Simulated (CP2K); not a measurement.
# IPEA1-xTB run of CH5SSb (SMILES C[S][SbH2])

Aim: the energy difference between two shapes of CH5SSb at IPEA1-xTB, from 2 runs. 

Program for the calculation: CP2K 2026.2.

1 further run of the same task is left out (set aside as unsound or not needed).

### Step 1. The structure to begin with

CH5SSb: 8 atoms, total charge 0, spin state singlet. As SMILES, `C[S][SbH2]`. Geometry: a GFN2-xTB relaxation, a rough one for these elements and not checked as a minimum. This is one conformer, not always the lowest.

Bond lengths: C1–S2 1.819 Å, S2–Sb3 2.416 Å, C1–H4 1.086 Å, C1–H5 1.086 Å, C1–H6 1.084 Å, Sb3–H7 1.711 Å, Sb3–H8 1.689 Å. Angles: C1–S2–Sb3 100.0°, S2–C1–H4 110.4°, S2–C1–H5 109.8°, S2–C1–H6 106.5°, S2–Sb3–H7 93.4°, S2–Sb3–H8 88.5°, H4–C1–H5 110.6°, H4–C1–H6 109.8°, H5–C1–H6 109.7°, H7–Sb3–H8 88.5°.

### Step 2. The energy at IPEA1-xTB

calc.inp reads:

```
&FORCE_EVAL
   METHOD Quickstep
   &DFT
      # Quickstep
      &QS
         METHOD XTB
         EPS_DEFAULT 1.0E-10
         &XTB
            GFN_TYPE TBLITE
            &TBLITE
               METHOD IPEA1
            &END
            CHECK_ATOMIC_CHARGES F
         &END
      &END
      &POISSON
         PERIODIC NONE
         POISSON_SOLVER ANALYTIC
      &END
      # SCF settings
      &SCF
         SCF_GUESS ATOMIC
         EPS_SCF 1.0E-06
         MAX_SCF 150
         ADDED_MOS 8
         &DIAGONALIZATION
            ALGORITHM STANDARD
         &END
         &MIXING
            METHOD DIRECT_P_MIXING
            ALPHA 0.4
         &END
      &END
      &PRINT
         &MOMENTS
            PERIODIC F
            REFERENCE COM
            MAX_MOMENT 1
         &END
         &MO ON
            ENERGIES T
            OCCUPATION_NUMBERS T
            NDIGITS 6
            &EACH
               QS_SCF 0
            &END
            ADD_LAST NUMERIC
         &END
         &HIRSHFELD OFF
         &END
      &END
   &END
   # atoms, cell and kinds
   &SUBSYS
      &CELL
         ABC 19.7 20.4 18.8
         PERIODIC NONE
      &END
      &COORD
         C     -0.763670     1.128290    -0.483580
         S     -0.544960     0.053650     0.967270
         Sb     0.730190    -1.740370    -0.029960
         H     -1.211480     0.573220    -1.302580
         H      0.194590     1.541950    -0.781830
         H     -1.428300     1.928060    -0.176320
         H      2.234390    -1.003650     0.319820
         H      0.789240    -2.481150     1.487180
      &END
      &TOPOLOGY
         &CENTER_COORDINATES
         &END
      &END
   &END
&END

&GLOBAL
   PROJECT_NAME calc
   RUN_TYPE ENERGY
   PRINT_LEVEL MEDIUM
&END
```

Started as:

```sh
$ OMP_NUM_THREADS=1 cp2k.psmp -i calc.inp > calc.out 2>&1
```

Log:

```text
CP2K| version string:                                       CP2K version 2026.2
[...]
 GLOBAL| Method name                                                        CP2K
[...]
 GLOBAL| Run type                                                         ENERGY
[...]
                             - Atoms:                                          8
[...]
                             - Spherical basis functions:                     33
[...]
 Number of electrons:                                                         20
[...]
  *** SCF run converged in    12 steps ***
[...]
  Fermi energy:                                                -0.27118317721245
[...]
 TB_DIPOLE| Moment [Debye]          0.42943134      -0.84668667      -1.54686230
 TB_DIPOLE| Derivative [a.u.]       0.00000000       0.00000000       0.00000000
[...]
 ENERGY| Total FORCE_EVAL ( QS ) energy [hartree]            -11.500266099846378
[...]
```

Wall time 0.84 s (1 thread of Intel Xeon 6975P-C (Granite Rapids), shared host); peak memory 0.19 GiB.

### Step 3. The distorted shape at the same level

gas.inp reads:

```
&FORCE_EVAL
  METHOD QUICKSTEP
  &DFT
    &QS
      METHOD XTB
      EPS_DEFAULT 1.0E-10
      &XTB
        GFN_TYPE TBLITE
        &TBLITE
          METHOD IPEA1
        &END
        CHECK_ATOMIC_CHARGES F
      &END
    &END
    &POISSON
      PERIODIC NONE
      POISSON_SOLVER ANALYTIC
    &END
    &SCF
      SCF_GUESS ATOMIC
      EPS_SCF 1.0E-06
      MAX_SCF 150
      ADDED_MOS 8
      &DIAGONALIZATION
        ALGORITHM STANDARD
      &END
      &MIXING
        METHOD DIRECT_P_MIXING
        ALPHA 0.4
      &END
    &END
    &PRINT
      &MOMENTS
        PERIODIC F
        REFERENCE COM
        MAX_MOMENT 1
      &END
      &MO ON
        ENERGIES T
        OCCUPATION_NUMBERS T
        NDIGITS 6
        &EACH
          QS_SCF 0
        &END
        ADD_LAST NUMERIC
      &END
      &HIRSHFELD OFF
      &END
    &END
  &END
  &SUBSYS
    &CELL
      ABC 19.7 20.4 18.9
      PERIODIC NONE
    &END
    &COORD
      C     -0.765424     1.161902    -0.570773
      S     -0.459372     0.093272     1.001102
      Sb     0.746385    -1.824184     0.040088
      H     -1.213437     0.539221    -1.321900
      H      0.219104     1.638538    -0.817852
      H     -1.504695     1.947238    -0.175644
      H      2.173905    -1.046017     0.376999
      H      0.701363    -2.458616     1.539517
    &END
    &TOPOLOGY
      &CENTER_COORDINATES
      &END
    &END
  &END
&END

&GLOBAL
  PROJECT_NAME gas
  RUN_TYPE ENERGY
  PRINT_LEVEL MEDIUM
&END
```

Started as:

```sh
$ OMP_NUM_THREADS=1 cp2k.psmp -i gas.inp > gas.out 2>&1
```

Log:

```text
CP2K| version string:                                       CP2K version 2026.2
[...]
 GLOBAL| Method name                                                        CP2K
[...]
 GLOBAL| Run type                                                         ENERGY
[...]
                             - Atoms:                                          8
[...]
                             - Spherical basis functions:                     33
[...]
 Number of electrons:                                                         20
[...]
  *** SCF run converged in    12 steps ***
[...]
  Fermi energy:                                                -0.27451562171071
[...]
 TB_DIPOLE| Moment [Debye]          0.45171029      -0.93935540      -1.63064970
 TB_DIPOLE| Derivative [a.u.]       0.00000000       0.00000000       0.00000000
[...]
 ENERGY| Total FORCE_EVAL ( QS ) energy [hartree]            -11.488826943954857
[...]
```

It took 0.86 s on 1 thread of Intel Xeon 6975P-C (Granite Rapids), shared host; peak memory 0.19 GiB.

### Step 4. Results

At IPEA1-xTB:

```
                                                  quantity         value
                                 first shape: total energy  -11.50027 Eh
    first shape: dipole moment (from atomic charges alone)        1.81 D
                                  first shape: HOMO energy     -10.76 eV
                                  first shape: LUMO energy      -6.48 eV
                                first shape: HOMO–LUMO gap       4.27 eV
                             distorted shape: total energy  -11.48883 Eh
distorted shape: dipole moment (from atomic charges alone)        1.94 D
                              distorted shape: HOMO energy     -10.71 eV
                              distorted shape: LUMO energy      -6.57 eV
                            distorted shape: HOMO–LUMO gap       4.14 eV
                    energy change with the atoms displaced      0.311 eV
```

With the atoms displaced the energy rises by 0.31 eV (7.2 kcal/mol). The first shape isn't relaxed at this level, so the change isn't measured from a minimum. The dipole (first shape) comes from point charges on the atoms alone, without atomic dipoles, so it is partial. The dipole (distorted shape) comes from point charges on the atoms alone, without atomic dipoles, so it is partial.
